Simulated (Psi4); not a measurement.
# CSe (SMILES [C][Se]) at TPSS/cc-pVDZ (sweep point 5)

Aim: the vertical singlet–triplet gap of CSe at TPSS/cc-pVDZ (sweep point 5), from 2 runs. Input form: a Python script.

The results are computed with Psi4 1.11.

## (1) The structure to begin with

CSe has 2 atoms, charge 0, and is taken as a singlet. As SMILES, `[C][Se]`. The shape is that of a PBE0-D4/def2-TZVP optimisation.

Bond lengths: C1–Se2 1.671 Å.

## (2) The energy at TPSS/cc-pVDZ (sweep point 5)

Input file calc.py:

```python
import psi4

psi4.set_memory(1600000000)
psi4.set_num_threads(1)
psi4.core.set_output_file('cse.out', False)

m = psi4.geometry("""
0 1
C      0.000000     0.000000    -0.008520
Se     0.000000     0.000000     1.662780
symmetry c1
""")

options = {'basis': 'cc-pVDZ', 'puream': True, 'scf_type': 'pk', 'dft_radial_points': 99, 'dft_spherical_points': 590}
psi4.set_options(options)

E = psi4.energy('tpss', molecule=m)
print(f'tpss energy: {E:.10f} Eh')
```

Started as:

```console
python calc.py
```

cse.out:

```text
[...]
  Running in c1 symmetry.
[...]
  Nuclear repulsion =   64.591725588870943
[...]
  Multiplicity = 1
[...]
  Nalpha       = 20
  Nbeta        = 20
[...]
    Number of basis functions: 41
[...]
   @RKS iter   1: -2439.21186716955435   -2.22981e+00   2.03300e-02 DIIS/ADIIS
[...]
   @RKS iter   8: -2439.47685566696691   -1.79930e-08   3.99112e-07 DIIS
[...]
    Orbital Energies [Eh]
    ---------------------
    Doubly Occupied:
       1A   -452.861391     2A    -57.609525     3A    -51.680224
       4A    -51.680224     5A    -51.679312     6A    -10.089623
       7A     -7.665075     8A     -5.620726     9A     -5.620726
      10A     -5.620276    11A     -2.023824    12A     -2.021862
      13A     -2.021862    14A     -2.021821    15A     -2.021821
      16A     -0.740255    17A     -0.474844    18A     -0.300137
      19A     -0.300137    20A     -0.260911
[...]
  @RKS Final Energy: -2439.47685566696691
   => Energetics <=
    Nuclear Repulsion Energy =             64.5917255888709434
    One-Electron Energy =               -3520.9317040271080259
    Two-Electron Energy =                1109.2063070242029426
    DFT Exchange-Correlation Energy =     -92.3431842529326588
    Empirical Dispersion Energy =           0.0000000000000000
    VV10 Nonlocal Energy =                  0.0000000000000000
    Total Energy =                      -2439.4768556669669124
[...]
 Multipole Moments:
 ------------------------------------------------------------------------------------
     Multipole            Electronic (a.u.)      Nuclear  (a.u.)        Total (a.u.)
 ------------------------------------------------------------------------------------
 L = 1.  Multiply by 2.5417464519 to convert [e a0] to [Debye]
 Dipole X            :          0.0000000            0.0000000            0.0000000
 Dipole Y            :          0.0000000            0.0000000            0.0000000
 Dipole Z            :          3.2567447           -2.4567471            0.7999976
 Magnitude           :                                                    0.7999976
[...]
```

Standard output:

```text
tpss energy: -2439.4768556670 Eh
```

Wall time 15 s (1 thread of Intel Xeon at 2.70GHz, shared host); peak memory 0.72 GiB.

## (3) The triplet at the same level

Input file calc.py:

```python
import psi4

psi4.set_memory(1600000000)
psi4.set_num_threads(1)
psi4.core.set_output_file('run.log', False)

m = psi4.geometry("""
0 3
C      0.000000     0.000000    -0.008520
Se     0.000000     0.000000     1.662780
units angstrom
symmetry c1
""")

psi4.set_options({
    'basis': 'cc-pVDZ',
    'reference': 'uks',
    'puream': True,
    'scf_type': 'pk',
    'dft_radial_points': 99,
    'dft_spherical_points': 590,
    'maxiter': 100,
})

energy_value, wavefunction = psi4.energy("TPSS", molecule=m, return_wfn=True)
print(f'TPSS energy: {energy_value:.10f} Eh')
for k, v in sorted(psi4.core.scalar_variables().items()):
    print(f'{k:45s} {v:18.10f}')
```

Started as:

```console
python calc.py
```

run.log:

```text
[...]
  Running in c1 symmetry.
[...]
  Nuclear repulsion =   64.591725588870943
[...]
  Multiplicity = 3
[...]
  Nalpha       = 21
  Nbeta        = 19
[...]
    Number of basis functions: 41
[...]
   @UKS iter   1: -2439.08892302149479   -2.10686e+00   2.07001e-02 DIIS/ADIIS
[...]
   @UKS iter  11: -2439.37134268791533   -2.03727e-09   3.96927e-08 DIIS
[...]
   @S^2 Observed:                2.028529543E+00
[...]
    Orbital Energies [Eh]
    ---------------------
    Alpha Occupied:
       1A   -452.858166     2A    -57.604404     3A    -51.676519
       4A    -51.675503     5A    -51.673512     6A    -10.104198
       7A     -7.659477     8A     -5.621147     9A     -5.615780
      10A     -5.607918    11A     -2.023942    12A     -2.021419
      13A     -2.015681    14A     -2.011260    15A     -2.010344
      16A     -0.742760    17A     -0.501252    18A     -0.331451
      19A     -0.307032    20A     -0.304030    21A     -0.150238
    Alpha Virtual:
      22A     -0.138823    23A      0.056703    24A      0.332367
      25A      0.386228    26A      0.399683    27A      0.403185
[...]
  @UKS Final Energy: -2439.37134268791533
   => Energetics <=
    Nuclear Repulsion Energy =             64.5917255888709434
    One-Electron Energy =               -3520.9676829347222338
    Two-Electron Energy =                1109.3857131335228132
    DFT Exchange-Correlation Energy =     -92.3810984755870379
    Empirical Dispersion Energy =           0.0000000000000000
    VV10 Nonlocal Energy =                  0.0000000000000000
    Total Energy =                      -2439.3713426879153303
[...]
 Multipole Moments:
 ------------------------------------------------------------------------------------
     Multipole            Electronic (a.u.)      Nuclear  (a.u.)        Total (a.u.)
 ------------------------------------------------------------------------------------
 L = 1.  Multiply by 2.5417464519 to convert [e a0] to [Debye]
 Dipole X            :          0.0000000            0.0000000            0.0000000
 Dipole Y            :         -0.0000000            0.0000000           -0.0000000
 Dipole Z            :          2.6427106           -2.4567471            0.1859634
 Magnitude           :                                                    0.1859634
[...]
```

The script printed:

```text
TPSS energy: -2439.3713426879 Eh
CURRENT ENERGY                                  -2439.3713426879
CURRENT REFERENCE ENERGY                        -2439.3713426879
DD SOLVATION ENERGY                                 0.0000000000
DFT FUNCTIONAL TOTAL ENERGY                     -2439.3713426879
DFT TOTAL ENERGY                                -2439.3713426879
DFT VV10 ENERGY                                     0.0000000000
DFT XC ENERGY                                     -92.3810984756
GRID ELECTRONS ALPHA                               21.0000000676
GRID ELECTRONS BETA                                19.0000000563
GRID ELECTRONS TOTAL                               40.0000001239
NUCLEAR REPULSION ENERGY                           64.5917255889
ONE-ELECTRON ENERGY                             -3520.9676829347
PCM POLARIZATION ENERGY                             0.0000000000
PE ENERGY                                           0.0000000000
SCF ITERATION ENERGY                            -2439.3713426879
SCF ITERATIONS                                     11.0000000000
SCF TOTAL ENERGY                                -2439.3713426879
TWO-ELECTRON ENERGY                              1109.3857131335
XC GRID RADIAL POINTS                              99.0000000000
XC GRID SPHERICAL POINTS                          590.0000000000
XC GRID TOTAL POINTS                           106525.0000000000
```

Wall time 16 s (1 thread of Intel Xeon at 2.70GHz, shared host); peak memory 0.72 GiB.

## (4) Results

Level: TPSS/cc-pVDZ (sweep point 5).

| quantity | value |
| --- | --- |
| singlet: total energy | -2439.47686 Eh |
| singlet: dipole moment | 2.03 D |
| singlet: HOMO energy | -7.10 eV |
| singlet: LUMO energy | -3.18 eV |
| singlet: HOMO–LUMO gap | 3.92 eV |
| triplet: total energy | -2439.37134 Eh |
| triplet: dipole moment | 0.47 D |
| triplet: HOMO energy (highest over α and β) | -4.09 eV |
| triplet: ⟨S²⟩ | 2.029 |
| vertical energy of the triplet above the singlet | 2.871 eV |

In words: At this shape the triplet lies 2.87 eV (66 kcal/mol) above the singlet.
